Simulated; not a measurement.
# InGa3N4: the cell at several levels of theory, part 2 of 2

The system is InGa3N4 as one 8-atom ordering (Cm) on the wurtzite lattice, a generated structure that needn't be the ground state.

Plane waves. Earlier steps stand in the parts before.

## 3. r2SCAN: cell and atoms

It starts from the cell of step 2.

input.yaml

```yaml
crystal:
  lattice:
    - [6.0985316183, -1.6510115555, -0.0006635654]
    - [6.0985316183, 1.6510115555, -0.0006635654]
    - [-2.6779359437, 0.0, 5.0789959022]
  atoms:
    - { symbol: Ga, position: [-0.0042496319, -0.0042496319, 0.3280113558] }
    - { symbol: Ga, position: [0.2516553218, 0.2516553218, 0.9154306654] }
    - { symbol: "N", position: [0.8123994874, 0.8123994874, 0.1276936795] }
    - { symbol: "N", position: [0.0632925098, 0.0632925098, 0.7268352161] }
    - { symbol: Ga, position: [0.503656982, 0.503656982, 0.8377630093] }
    - { symbol: In, position: [0.7497688063, 0.7497688063, 0.4189687764] }
    - { symbol: "N", position: [0.3228621447, 0.3228621447, 0.6756565425] }
    - { symbol: "N", position: [0.55061438, 0.55061438, 0.2196407551] }
kpoints:
  mp_grid: { grid: [8, 8, 4] }
hamiltonian:
  xc: r2scan
scf:
  occupations: { method: fermi_dirac, width: 0.02 }
relax:
  f_tol: 0.005
  cell: {}
```

Command:

```console
$ dft run input.yaml --threads 4 --pin off --max-ram 6451MiB --backend cpu --events-out ev --progress --plain --runs-dir out
```

Log:

```text
Warning: RAYON_NUM_THREADS=4 ignored (pool sized by the plan → 4); use --threads N
Engine: dft, aarch64-unknown-linux-gnu
Pseudopotentials: kind: paw
Pseudopotential: Ga, paw, valence charge 13, recommended cutoff 500 eV (meta_gga), Ga.paw
Pseudopotential: N, paw, valence charge 5, recommended cutoff 500 eV (meta_gga), N.paw
Pseudopotential: In, paw, valence charge 13, recommended cutoff 500 eV (meta_gga), In.paw
Functional definition: r2SCAN
  parameter k0 = 0.174
  parameter k1 = 0.065
  parameter a1 = 4.9479
  exchange = r2scan_x(k0 = k0, k1 = k1, a1 = a1)
  correlation = r2scan_c
Crystal: 8 atoms, lattice volume = 102.272 Å³
Basis set: ecut = 500 eV, 2595 PW (Γ), exchange–correlation on 192×192×180 points (64 copies of the dense FFT grid, shifted against one another)
Bands: 44, of which v1, the nominal top of the filled ones, is band 36 counted from 1 (35 counted from 0)
Symmetry: 2 space group operations
Space group: Cm (ITA 8), of the structure as read, at distance tolerance 4.7e-5 Å
k-points: 78 of 256 (time reversal used)
Non-local potential: Ga, projectors of the file, l = 0: 2, l = 1: 2, l = 2: 3, l = 3: 1
Non-local potential: N, projectors of the file, l = 0: 2, l = 1: 2, l = 2: 1
Non-local potential: In, projectors of the file, l = 0: 2, l = 1: 2, l = 2: 2, l = 3: 2
PAW form: soft (Blöchl's): semilocal exchange-correlation on the pseudo side does not see the compensation charge
PAW frozen core: Ga, regenerated for the run's functional (the file was generated under x = pbe(κ = 0.804, μ = 0.2195149727645171), c = pbe(β = 0.06672455060314922))
PAW frozen core: N, regenerated for the run's functional (the file was generated under x = pbe(κ = 0.804, μ = 0.2195149727645171), c = pbe(β = 0.06672455060314922))
PAW frozen core: In, regenerated for the run's functional (the file was generated under x = pbe(κ = 0.804, μ = 0.2195149727645171), c = pbe(β = 0.06672455060314922))
PAW one-centre angular grid: Ga, 590 points (default); XC on 160 Gauss nodes
PAW one-centre angular grid: N, 302 points (default); XC on 160 Gauss nodes
PAW one-centre angular grid: In, 590 points (default); XC on 289 of its mesh's 2783 points in the sphere
Initial density: superposition of atomic densities (neutral atoms: chi_scale 0, normalization atom), corrected by the library's trained network
Initial wavefunctions: pseudopotential atomic-orbital guess
Functional: x = r2scan, c = r2scan; τ floored in thin density (d = 2e-4 eV/Å³)
SCF iter   1: F=—  HF=-18525.387019 eV  |F-HF|=—  |Δ(HF+E_count)|=         —  Δρ=1.14e-2  dr2=5.56e-2  dr2_τ=3.15e-1  ethr=1.77e-3  ⟨swp⟩=6.6  Hψ=13214  notcnv=0
preconditioner: auto → Resta (q_TF=auto, 2.573 Å⁻¹)  ε∞=4.4  [insulator: Δε(μ)=1.193 eV  Ē_g=16.830 eV  σ=0.020 eV  W_gap=1.00  n_scr=34 (ndim 8)  ℏωp=31.2 eV  f_vac=0.011  D(μ)=0.00/eV (n_scr^D=0)  ε∞_Penn≈4.4]
SCF iter   2: F=—  HF=-18525.490951 eV  |F-HF|=—  |Δ(HF+E_count)|=   1.04e-1  Δρ=5.46e-3  dr2=1.90e-2  dr2_τ=6.58e-4  ethr=7.72e-5  ⟨swp⟩=3.0  Hψ=7622  notcnv=0  defer=244
SCF iter   3: F=—  HF=-18525.489807 eV  |F-HF|=—  |Δ(HF+E_count)|=   1.14e-3  Δρ=3.20e-3  dr2=4.56e-3  dr2_τ=2.06e-4  ethr=2.64e-5  ⟨swp⟩=3.0  Hψ=6171  notcnv=0  defer=166
automatic band count: iteration 3 solves 43 bands in place of 44: the levels show a gap, and the empty bands left out lie too high to hold charge; the band table lists the bands solved (type scf.n_extra_bands for more)
SCF iter   4: F=—  HF=-18525.489887 eV  |F-HF|=—  |Δ(HF+E_count)|=   7.93e-5  Δρ=2.96e-4  dr2=5.97e-5  dr2_τ=1.59e-5  ethr=6.34e-6  ⟨swp⟩=3.0  Hψ=6376  notcnv=0  defer=166
SCF iter   5: F=—  HF=-18525.489921 eV  |F-HF|=—  |Δ(HF+E_count)|=   3.45e-5  Δρ=1.17e-4  dr2=8.76e-6  dr2_τ=8.47e-7  ethr=8.29e-8  ⟨swp⟩=2.0  Hψ=5845  notcnv=0  defer=166
SCF iter   6: F=—  HF=-18525.489930 eV  |F-HF|=—  |Δ(HF+E_count)|=   8.57e-6  Δρ=4.60e-5  dr2=2.46e-6  dr2_τ=3.18e-7  ethr=1.22e-8  ⟨swp⟩=2.0  Hψ=5968  notcnv=0  defer=166
SCF iter   7: F=—  HF=-18525.489929 eV  |F-HF|=—  |Δ(HF+E_count)|=   4.17e-7  Δρ=1.12e-5  dr2=1.14e-7  dr2_τ=1.33e-8  ethr=3.41e-9  ⟨swp⟩=2.0  Hψ=5384  notcnv=0  defer=166
SCF iter   8: F=-18525.489929 eV  HF=-18525.489929 eV  |F-HF|=1.93e-8  |Δ(HF+E_count)|=   6.90e-8  Δρ=5.19e-6  dr2=3.18e-8  dr2_τ=2.63e-9  ethr=1.39e-10  ⟨swp⟩=4.4  Hψ=12071  notcnv=0
SCF 1 converged in 8 iterations: F = -18525.489929 eV  dr2 = 3.18e-8
relax step   1: F+E_penalty+E_count = -18525.48992944 eV  Δ(F+E_penalty+E_count) = +0.000e0 eV  max|allowed force component| = 8.843e-2 eV/Å  Δτ_max = 0.0000 Å  P = -5.410 GPa  Ω = 102.272 Å³  (8 SCF iters, dr2 threshold 1.00e-7 eV, accepted)
Crystal: 8 atoms, lattice volume = 99.791 Å³
Basis set: ecut = 500 eV, 2527 PW (Γ), exchange–correlation on 192×192×180 points (64 copies of the dense FFT grid, shifted against one another)
Initial density: handed on by an earlier stage of this run
Initial wavefunctions: those handed on with the density
iter 1 solved again at ethr=1.85e-5 eV; its pass at ethr=3.10e-3 eV (dr2=1.33e-2 eV) is discarded
SCF iter   1: F=—  HF=-18525.520868 eV  |F-HF|=—  |Δ(HF+E_count)|=         —  Δρ=3.36e-3  dr2=1.33e-2  dr2_τ=1.74e-2  ethr=1.85e-5  ⟨swp⟩=2.1  Hψ=15625  notcnv=0
automatic band count: iteration 1 solves 41 bands in place of 44: the levels show a gap, and the empty bands left out lie too high to hold charge; the band table lists the bands solved (type scf.n_extra_bands for more)
preconditioner: auto → Resta (q_TF=auto, 2.584 Å⁻¹)  ε∞=4.9  [insulator: Δε(μ)=1.365 eV  Ē_g=15.939 eV  σ=0.020 eV  W_gap=1.00  n_scr=34 (ndim 8)  ℏωp=31.5 eV  f_vac=0.008  D(μ)=0.00/eV (n_scr^D=0)  ε∞_Penn≈4.9]
SCF iter   2: F=—  HF=-18525.543563 eV  |F-HF|=—  |Δ(HF+E_count)|=   2.27e-2  Δρ=1.56e-3  dr2=3.32e-3  dr2_τ=1.04e-4  ethr=1.84e-5  ⟨swp⟩=3.0  Hψ=6715  notcnv=0
SCF iter   3: F=—  HF=-18525.543245 eV  |F-HF|=—  |Δ(HF+E_count)|=   3.18e-4  Δρ=7.92e-4  dr2=4.67e-4  dr2_τ=5.14e-5  ethr=4.61e-6  ⟨swp⟩=2.0  Hψ=5608  notcnv=0
SCF iter   4: F=—  HF=-18525.543153 eV  |F-HF|=—  |Δ(HF+E_count)|=   9.21e-5  Δρ=2.55e-4  dr2=7.32e-5  dr2_τ=6.78e-6  ethr=6.48e-7  ⟨swp⟩=2.0  Hψ=5804  notcnv=0
SCF iter   5: F=—  HF=-18525.543146 eV  |F-HF|=—  |Δ(HF+E_count)|=   7.22e-6  Δρ=1.31e-4  dr2=2.62e-5  dr2_τ=5.14e-7  ethr=1.02e-7  ⟨swp⟩=2.1  Hψ=4978  notcnv=0
SCF iter   6: F=—  HF=-18525.543142 eV  |F-HF|=—  |Δ(HF+E_count)|=   3.93e-6  Δρ=2.86e-5  dr2=8.86e-7  dr2_τ=9.44e-8  ethr=3.64e-8  ⟨swp⟩=2.1  Hψ=5238  notcnv=0
SCF iter   7: F=-18525.543142 eV  HF=-18525.543142 eV  |F-HF|=6.09e-8  |Δ(HF+E_count)|=   9.71e-8  Δρ=1.38e-5  dr2=1.82e-7  dr2_τ=1.57e-8  ethr=1.11e-9  ⟨swp⟩=4.5  Hψ=11707  notcnv=0
SCF 2 converged in 7 iterations: F = -18525.543142 eV  dr2 = 1.82e-7
relax step   2: F+E_penalty+E_count = -18525.54314199 eV  Δ(F+E_penalty+E_count) = -5.321e-2 eV  max|allowed force component| = 1.701e-1 eV/Å  Δτ_max = 0.0046 Å  P = -1.345 GPa  Ω = 99.791 Å³  energy of the carried Pulay correction = +1.218e-3 eV  (7 SCF iters, dr2 threshold 8.00e-7 eV, accepted)
Crystal: 8 atoms, lattice volume = 98.961 Å³
Basis set: ecut = 500 eV, 2499 PW (Γ), exchange–correlation on 192×192×180 points (64 copies of the dense FFT grid, shifted against one another)
iter 1 solved again at ethr=2.34e-6 eV; its pass at ethr=3.10e-3 eV (dr2=1.68e-3 eV) is discarded
SCF iter   1: F=—  HF=-18525.545818 eV  |F-HF|=—  |Δ(HF+E_count)|=         —  Δρ=1.21e-3  dr2=1.76e-3  dr2_τ=4.95e-3  ethr=2.34e-6  ⟨swp⟩=2.0  Hψ=14709  notcnv=0
automatic band count: iteration 1 solves 41 bands in place of 44: the levels show a gap, and the empty bands left out lie too high to hold charge; the band table lists the bands solved (type scf.n_extra_bands for more)
preconditioner: auto → Resta (q_TF=auto, 2.587 Å⁻¹)  ε∞=4.9  [insulator: Δε(μ)=1.393 eV  Ē_g=15.973 eV  σ=0.020 eV  W_gap=1.00  n_scr=34 (ndim 8)  ℏωp=31.7 eV  f_vac=0.009  D(μ)=0.00/eV (n_scr^D=0)  ε∞_Penn≈4.9]
SCF iter   2: F=—  HF=-18525.548542 eV  |F-HF|=—  |Δ(HF+E_count)|=   2.72e-3  Δρ=6.18e-4  dr2=4.89e-4  dr2_τ=1.06e-5  ethr=2.34e-6  ⟨swp⟩=2.0  Hψ=6396  notcnv=0
SCF iter   3: F=—  HF=-18525.548472 eV  |F-HF|=—  |Δ(HF+E_count)|=   6.93e-5  Δρ=3.03e-4  dr2=7.31e-5  dr2_τ=7.80e-6  ethr=6.79e-7  ⟨swp⟩=2.3  Hψ=5794  notcnv=0
SCF iter   4: F=—  HF=-18525.548453 eV  |F-HF|=—  |Δ(HF+E_count)|=   1.95e-5  Δρ=9.33e-5  dr2=7.00e-6  dr2_τ=6.00e-7  ethr=1.02e-7  ⟨swp⟩=2.0  Hψ=5790  notcnv=0
SCF iter   5: F=—  HF=-18525.548454 eV  |F-HF|=—  |Δ(HF+E_count)|=   6.99e-7  Δρ=3.87e-5  dr2=2.26e-6  dr2_τ=7.22e-8  ethr=9.72e-9  ⟨swp⟩=2.8  Hψ=6922  notcnv=0
SCF iter   6: F=-18525.548453 eV  HF=-18525.548453 eV  |F-HF|=7.18e-9  |Δ(HF+E_count)|=   2.26e-7  Δρ=1.31e-5  dr2=1.43e-7  dr2_τ=1.47e-8  ethr=1.11e-9  ⟨swp⟩=5.0  Hψ=12026  notcnv=0
SCF 3 converged in 6 iterations: F = -18525.548453 eV  dr2 = 1.43e-7
relax step   3: F+E_penalty+E_count = -18525.54845328 eV  Δ(F+E_penalty+E_count) = -5.311e-3 eV  max|allowed force component| = 1.511e-2 eV/Å  Δτ_max = 0.0083 Å  P = +0.076 GPa  Ω = 98.961 Å³  energy of the carried Pulay correction = +1.632e-3 eV  (6 SCF iters, dr2 threshold 8.00e-7 eV, accepted)
Crystal: 8 atoms, lattice volume = 99.004 Å³
iter 1 solved again at ethr=1.07e-8 eV; its pass at ethr=3.10e-3 eV (dr2=7.73e-6 eV) is discarded
SCF iter   1: F=—  HF=-18525.548440 eV  |F-HF|=—  |Δ(HF+E_count)|=         —  Δρ=1.18e-4  dr2=7.74e-6  dr2_τ=1.61e-5  ethr=1.07e-8  ⟨swp⟩=2.0  Hψ=14670  notcnv=0
automatic band count: iteration 1 solves 41 bands in place of 44: the levels show a gap, and the empty bands left out lie too high to hold charge; the band table lists the bands solved (type scf.n_extra_bands for more)
preconditioner: auto → Resta (q_TF=auto, 2.587 Å⁻¹)  ε∞=4.9  [insulator: Δε(μ)=1.386 eV  Ē_g=15.965 eV  σ=0.020 eV  W_gap=1.00  n_scr=34 (ndim 8)  ℏωp=31.7 eV  f_vac=0.010  D(μ)=0.00/eV (n_scr^D=0)  ε∞_Penn≈4.9]
SCF iter   2: F=—  HF=-18525.548456 eV  |F-HF|=—  |Δ(HF+E_count)|=   1.63e-5  Δρ=6.09e-5  dr2=2.10e-6  dr2_τ=6.28e-8  ethr=1.07e-8  ⟨swp⟩=2.0  Hψ=6006  notcnv=0
SCF iter   3: F=—  HF=-18525.548456 eV  |F-HF|=—  |Δ(HF+E_count)|=   3.04e-8  Δρ=2.03e-5  dr2=4.31e-7  dr2_τ=7.04e-8  ethr=2.92e-9  ⟨swp⟩=2.0  Hψ=5792  notcnv=0
SCF iter   4: F=—  HF=-18525.548456 eV  |F-HF|=—  |Δ(HF+E_count)|=   6.68e-8  Δρ=7.19e-6  dr2=5.61e-8  dr2_τ=5.66e-9  ethr=5.98e-10  ⟨swp⟩=2.0  Hψ=5408  notcnv=0
SCF iter   5: F=-18525.548456 eV  HF=-18525.548456 eV  |F-HF|=5.07e-9  |Δ(HF+E_count)|=   4.94e-9  Δρ=2.83e-6  dr2=1.25e-8  dr2_τ=3.35e-10  ethr=3.99e-11  ⟨swp⟩=4.0  Hψ=11836  notcnv=0
SCF 4 converged in 5 iterations: F = -18525.548456 eV  dr2 = 1.25e-8
relax step   4: F+E_penalty+E_count = -18525.54845620 eV  Δ(F+E_penalty+E_count) = -2.920e-6 eV  max|allowed force component| = 5.184e-3 eV/Å  Δτ_max = 0.0006 Å  P = +0.001 GPa  Ω = 99.004 Å³  energy of the carried Pulay correction = +1.611e-3 eV  (5 SCF iters, dr2 threshold 2.87e-8 eV, accepted)
iter 1 solved again at ethr=7.94e-10 eV; its pass at ethr=3.10e-3 eV (dr2=5.72e-7 eV) is discarded
SCF iter   1: F=—  HF=-18525.548457 eV  |F-HF|=—  |Δ(HF+E_count)|=         —  Δρ=3.24e-5  dr2=5.76e-7  dr2_τ=2.59e-6  ethr=7.94e-10  ⟨swp⟩=2.5  Hψ=14891  notcnv=0
automatic band count: iteration 1 solves 41 bands in place of 44: the levels show a gap, and the empty bands left out lie too high to hold charge; the band table lists the bands solved (type scf.n_extra_bands for more)
SCF iter   2: F=—  HF=-18525.548458 eV  |F-HF|=—  |Δ(HF+E_count)|=   8.25e-7  Δρ=1.61e-5  dr2=1.42e-7  dr2_τ=4.16e-9  ethr=7.94e-10  ⟨swp⟩=2.0  Hψ=6005  notcnv=0
SCF iter   3: F=—  HF=-18525.548458 eV  |F-HF|=—  |Δ(HF+E_count)|=   6.43e-9  Δρ=3.58e-6  dr2=1.26e-8  dr2_τ=1.23e-9  ethr=1.98e-10  ⟨swp⟩=2.0  Hψ=5522  notcnv=0
SCF iter   4: F=—  HF=-18525.548458 eV  |F-HF|=—  |Δ(HF+E_count)|=   4.14e-9  Δρ=1.56e-6  dr2=2.13e-9  dr2_τ=2.48e-10  ethr=1.75e-11  ⟨swp⟩=2.1  Hψ=5764  notcnv=0
SCF iter   5: F=-18525.548458 eV  HF=-18525.548458 eV  |F-HF|=2.00e-10  |Δ(HF+E_count)|=  1.31e-10  Δρ=5.83e-7  dr2=3.87e-10  dr2_τ=4.35e-11  ethr=2.33e-12  ⟨swp⟩=4.1  Hψ=11879  notcnv=0
SCF 5 converged in 5 iterations: F = -18525.548458 eV  dr2 = 3.87e-10
relax step   5: F+E_penalty+E_count = -18525.54845800 eV  Δ(F+E_penalty+E_count) = -1.798e-6 eV  max|allowed force component| = 7.904e-4 eV/Å  Δτ_max = 0.0002 Å  P = -0.000 GPa  Ω = 99.004 Å³  energy of the carried Pulay correction = +1.611e-3 eV  (5 SCF iters, dr2 threshold 1.68e-9 eV, accepted)
Initial wavefunctions: pseudopotential atomic-orbital guess (no wavefunctions were taken with the density)
iter 1 solved again at ethr=3.12e-8 eV; its pass at ethr=3.10e-3 eV (dr2=2.24e-5 eV) is discarded
SCF iter   1: F=—  HF=-18525.546948 eV  |F-HF|=—  |Δ(HF+E_count)|=         —  Δρ=6.61e-5  dr2=9.51e-7  dr2_τ=1.12e-6  ethr=3.12e-8  ⟨swp⟩=3.2  Hψ=23411  notcnv=0
preconditioner: auto → Resta (q_TF=auto, 2.587 Å⁻¹)  ε∞=4.5  [insulator: Δε(μ)=1.386 eV  Ē_g=16.933 eV  σ=0.020 eV  W_gap=1.00  n_scr=34 (ndim 8)  ℏωp=31.7 eV  f_vac=0.010  D(μ)=0.00/eV (n_scr^D=0)  ε∞_Penn≈4.5]
SCF iter   2: F=—  HF=-18525.546929 eV  |F-HF|=—  |Δ(HF+E_count)|=   1.89e-5  Δρ=4.31e-5  dr2=6.12e-7  dr2_τ=7.68e-8  ethr=1.32e-9  ⟨swp⟩=2.0  Hψ=5699  notcnv=0
SCF iter   3: F=—  HF=-18525.546929 eV  |F-HF|=—  |Δ(HF+E_count)|=   2.27e-7  Δρ=8.68e-6  dr2=3.07e-8  dr2_τ=1.05e-8  ethr=8.50e-10  ⟨swp⟩=2.0  Hψ=5786  notcnv=0
SCF iter   4: F=—  HF=-18525.546929 eV  |F-HF|=—  |Δ(HF+E_count)|=   4.34e-8  Δρ=1.92e-6  dr2=2.17e-9  dr2_τ=4.29e-10  ethr=4.26e-11  ⟨swp⟩=2.0  Hψ=6234  notcnv=0
SCF iter   5: F=—  HF=-18525.546929 eV  |F-HF|=—  |Δ(HF+E_count)|=   2.32e-9  Δρ=5.23e-7  dr2=1.02e-10  dr2_τ=1.09e-11  ethr=3.01e-12  ⟨swp⟩=2.0  Hψ=6240  notcnv=0
SCF iter   6: F=-18525.546929 eV  HF=-18525.546929 eV  |F-HF|=2.55e-11  |Δ(HF+E_count)|=  4.69e-10  Δρ=2.26e-7  dr2=3.72e-11  dr2_τ=8.81e-12  ethr=1.00e-12  ⟨swp⟩=4.5  Hψ=12249  notcnv=0
SCF 6 converged in 6 iterations: F = -18525.546929 eV  dr2 = 3.72e-11
relax step   6: F+E_penalty+E_count = -18525.54692888 eV  Δ(F+E_penalty+E_count) = +1.529e-3 eV  max|allowed force component| = 7.953e-4 eV/Å  Δτ_max = 0.0000 Å  P = -0.007 GPa  Ω = 99.004 Å³  stress off target by 8.78e-3 GPa  SCF on the basis re-selected at this cell (its energy is not comparable with the rows above)  (6 SCF iters)
basis re-selected at this cell: Δ(F+E_penalty+E_count) = +1.529e-3 eV, ΔP = -0.007 GPa vs the last step (what re-selecting the basis moved, of the pressure what is left beyond the Pulay correction that the steps carried, after the strain that the cell walked since its last selection, with what the two solves' SCF thresholds leave and, on support functions, any second-order correction that the steps lacked; it is no measure of the basis error at this ecutwfc). This SCF's stress stands 8.78e-3 GPa from its target on what of the cell is left free (relax.cell.stress_tol is 5.00e-2 GPa) and its largest allowed force component is 7.95e-4 eV/Å (relax.f_tol is 5.00e-3 eV/Å): within both
SCF converged after 6 iterations
Free energy (F): -18525.546929 eV
Harris-Foulkes:  -18525.546929 eV  (|F-HF|=2.55e-11)
Internal energy: -18525.546929 eV  (E = F + TS)
E sigma→0 (E₀):  -18525.546929 eV
Fermi energy:    10.258397 eV
--- Per-component energies (eV) ---
  E_band       = -56.271828
  E_kinetic    = 1114.924583
  E_local      = -7184.809388  (includes V_loc(G=0)·N_el)
  E_nonlocal   = 1845.155302
  E_hartree    = 3224.473258
  E_xc         = -624.233224
  E_vxc        = -619.694783  (∫ρ·V_xc dr)
  E_paw        = -10729.538457  (= ΣΔE_a)
  E_vpaw       = -1696.306890  (= ΣTr[D̂ρ^β])
  E_aug_tail   = -0.000060  (compensation charges beyond the density's cutoff)
  E_vtau       = 35.512685  (kinetic-family band-sum trace: ∫τ·v_τ [+ j·A + Jᵃ·Aᵃ] dr)
  E_ewald      = -6170.407021
  E_core_change = -1.111922  (= ΣΔE_core)
  E_smearing   = -0.000000  (= −TS)
  E_closure    = 0.000000  (closes the sum)
  Σ components = -18525.546929   (vs F -18525.546929, Δ=0.00e0)
--- Forces (eV/Å), atoms counted from 1 ---
  atom   1  Ga    -0.00006563     0.00000000     0.00028536
  atom   2  Ga    -0.00029809     0.00000000     0.00038287
  atom   3  N     -0.00016035     0.00000000     0.00005348
  atom   4  N      0.00009606     0.00000000     0.00018637
  atom   5  Ga     0.00015592     0.00000000    -0.00079328
  atom   6  In     0.00001241     0.00000000    -0.00010561
  atom   7  N      0.00024539     0.00000000    -0.00004861
  atom   8  N      0.00000907     0.00000000     0.00005521
  max |Σ_I F_I| component: 1.58e-5 eV/Å
--- Stress (GPa, compression-positive) ---
       -0.007018       0.000000      -0.000422
        0.000000      -0.008778       0.000000
       -0.000420       0.000000      -0.005904
  P = ⅓ Tr σ = -0.0072 GPa (-0.072 kbar)
--- Relaxed structure (5 steps of the walk, 5 accepted, 1 SCFs on fresh bases) ---
  F+E_penalty+E_count = -18525.54692888 eV   max|allowed force component| = 7.953e-4 eV/Å   (the final SCF, on the basis selected at the relaxed cell)
  cell:  # Å, volume = 99.0038 Å³
    - [6.0315617618881125, -1.6331073453206373, -0.001004201442964007]
    - [6.0315617618881125, 1.6331073453206373, -0.0010042014429639955]
    - [-2.648818167768081, 1.7677854615624916e-17, 5.025919915893574]
  atoms:
    - { symbol: Ga, position: [-0.004436466721090868, -0.004436466721090868, 0.32781844336445704] }
    - { symbol: Ga, position: [0.251682478626005, 0.251682478626005, 0.915365083023924] }
    - { symbol: N, position: [0.8122960329235579, 0.8122960329235579, 0.1272487566784786] }
    - { symbol: N, position: [0.06330547909190948, 0.06330547909190948, 0.7265971838322248] }
    - { symbol: Ga, position: [0.503838714529887, 0.503838714529887, 0.837954952794028] }
    - { symbol: In, position: [0.749749090002201, 0.749749090002201, 0.4191383619889456] }
    - { symbol: N, position: [0.32322065008585044, 0.32322065008585044, 0.6764482318982379] }
    - { symbol: N, position: [0.5503440215616795, 0.5503440215616795, 0.2194289865197032] }
```

Run time: 86 s. Hardware: 4 threads of Arm Neoverse V1, shared host; peak memory 0.98 GiB.

Step by step:

```csv
step,energy change (meV/atom),largest force (eV/Å),pressure (GPa),volume (Å³/atom)
1,0.0,0.0884,-5.41,12.784
2,-6.7,0.1701,-1.35,12.474
3,-7.3,0.0151,0.08,12.370
4,-7.3,0.0052,0.00,12.375
5,-7.3,0.0008,0.00,12.375
6,-7.1,0.0008,-0.01,12.375
```

Step 6 solves the same cell on a plane-wave basis chosen anew, so the energy can jump there without a move.

The table lists every geometry solved, with passes on a fresh basis, whose energies don't compare exactly with the rows above.

|  | before | after | change |
| --- | --- | --- | --- |
| a (Å) | 12.197 | 12.063 | -1.10 % |
| b (Å) | 3.302 | 3.266 | -1.08 % |
| c (Å) | 5.742 | 5.681 | -1.05 % |
| β (°) | 117.807 | 117.800 | -0.01 % |
| volume (Å³/atom) | 12.784 | 12.375 | -3.20 % |
| shortest distance (Å) | 1.940 | 1.918 | -1.14 % |
| space group | Cm | Cm | same |

## 4. The cells side by side

This closing draws on all 2 parts.

```
 level   a (Å)  b (Å)  c (Å)    β (°)  volume (Å³/atom)  space group  SCF geometries
   PBE  12.197  3.302  5.742  117.807            12.784           Cm              10
r2SCAN  12.063  3.266  5.681  117.800            12.375           Cm               6
```

**Reading.** The first relaxation changed the volume by +27.3 % from the start. r2SCAN gives the smallest cell and PBE the largest; they differ by 3.3 % in volume, a mean of 1.1 % in length. The meshes differ: PBE 8×8×6, r2SCAN 8×8×4.
